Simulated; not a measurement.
This script for a single point from an input written key by key of C5H7Si (charge -1), SMILES C#CC([SiH2-])C=C with the program through its Python package holds a mistake.

Script `deck_c5h7si.py`:
```python
"""C5H7Si(-) through the session interface."""

import dft as az
import numpy as np

DECK = """
crystal:
  periodic: [false, false, false]
  atoms:
    - { symbol: C, position_ang: [-0.8498, 2.2066, 1.0597] }
    - { symbol: C, position_ang: [-0.7587, 1.1939, 0.4187] }
    - { symbol: C, position_ang: [-0.6596, -0.0444, -0.387] }
    - { symbol: Si, position_ang: [-1.5036, -1.5054, 0.4801] }
    - { symbol: C, position_ang: [0.7632, -0.3546, -0.8193] }
    - { symbol: C, position_ang: [1.9052, 0.1759, -0.3561] }
    - { symbol: H, position_ang: [-0.9243, 3.1064, 1.626] }
    - { symbol: H, position_ang: [-1.2313, 0.1298, -1.3086] }
    - { symbol: H, position_ang: [-1.6247, -2.6614, -0.4505] }
    - { symbol: H, position_ang: [-0.7528, -1.9441, 1.6885] }
    - { symbol: H, position_ang: [0.8493, -1.089, -1.6217] }
    - { symbol: H, position_ang: [1.9241, 0.9174, 0.4361] }
    - { symbol: H, position_ang: [2.863, -0.1311, -0.7657] }
total_charge: -1
basis:
  gaussian: def2-SVP
hamiltonian:
  xc: hf
output:
  forces: true
"""


def main() -> None:
    session = az.Session.from_yaml(DECK)
    data = session.plan(threads=1).execute().report

    print("reference energy %16.6f eV" % data["reference_energy_ev"])
    print("total energy     %16.6f eV" % data["free_energy_ev"])
    print("occupied orbitals outside the frozen core (up, down):", data["n_occupied"], " frozen:", data["n_frozen"], " virtual:", data["n_virtual"])
    symbols = ["C", "C", "C", "Si", "C", "C", "H", "H", "H", "H", "H", "H", "H"]
    field = data["mean_field"]
    print("<S^2> =", round(abs(field["state"]["spin_squared"]), 4), " all-electron relativity setting:", field["relativity"])
    print("passes:", field["passes"])
    if "symmetry" in field:
        print("occupied orbitals by irrep:", field["symmetry"]["occupied"])

    forces = np.array(data["forces_ev_ang"])
    print("largest force", round(float(np.linalg.norm(forces, axis=1).max()), 4), "eV/A, rms", round(float(np.sqrt((forces ** 2).mean())), 4))
    charges = data["charge_distribution"]
    dipole = np.array(charges["dipole_moment_e_ang"]) * 4.803205
    print("dipole (D): {:.3f} {:.3f} {:.3f}, length {:.3f}".format(*dipole, np.linalg.norm(dipole)))
    print("atom  Mulliken   Lowdin")
    for symbol, m, l in zip(symbols, charges["mulliken_charges_e"], charges["lowdin_charges_e"]):
        print(f"{symbol:4s} {m:9.3f} {l:8.3f}")


if __name__ == "__main__":
    main()
```

`python deck_c5h7si.py` gives:
```text
Traceback (most recent call last):
  File "deck_c5h7si.py", line 58, in <module>
    main()
    ~~~~^^
  File "deck_c5h7si.py", line 34, in main
    session = az.Session.from_yaml(DECK)
dft.RefusalError: YAML parse error: error: line 20 column 13: expected mapping start
  --> <input>:20:13
   |
18 | total_charge: -1
19 | basis:
20 |   gaussian: def2-SVP
   |             ^ expected mapping start
21 | hamiltonian:
22 |   xc: hf
   |
```

What is wrong, and how is it mended?

The fault: basis as plain word. The correction:

```diff
--- before
+++ after
@@ -24,3 +24,3 @@
 basis:
-  gaussian: def2-SVP
+  gaussian: { orbitals: def2-SVP }
 hamiltonian:
```

With that change:

`python deck_c5h7si.py` gives:
```text
reference energy    -13114.859836 eV
total energy        -13114.859836 eV
occupied orbitals outside the frozen core (up, down): [26, 26]  frozen: 0  virtual: [97, 97]
<S^2> = 0.0  all-electron relativity setting: none
passes: {'evaluations': 11, 'products': 22}
occupied orbitals by irrep: [{'A': 26}, {'A': 26}]
largest force 4.1569 eV/A, rms 0.8469
dipole (D): 4.829 4.329 -2.442, length 6.930
atom  Mulliken   Lowdin
C       -0.499   -0.153
C        0.273   -0.006
C       -0.211   -0.135
Si      -0.063   -0.281
C       -0.039   -0.010
C       -0.131   -0.090
H        0.027    0.009
H        0.061    0.016
H       -0.243   -0.164
H       -0.224   -0.156
H        0.017    0.003
H        0.030   -0.012
H        0.002   -0.020
```

What to keep in mind:
- Total energies depend on the basis set; only differences at equal settings carry meaning.
- The geometry is a force-field or estimated start, not a minimum of this method, and the basis set is short of its limit.
- The Löwdin charges here are taken after orthogonalising the functions within each atom; they differ from plain Löwdin charges, and their signs can be unphysical.
- An ion's dipole depends on the origin; the program takes it about the centre of nuclear charge.
- Anions want diffuse functions, which this basis lacks.
- Wall time of the script: 2.6 s on 1 thread of Intel(R) Xeon(R) 6975P-C (Granite Rapids) (shared host), peak memory 0.31 GiB.

(Lines on the test bed's own set-up are left out of the output.)
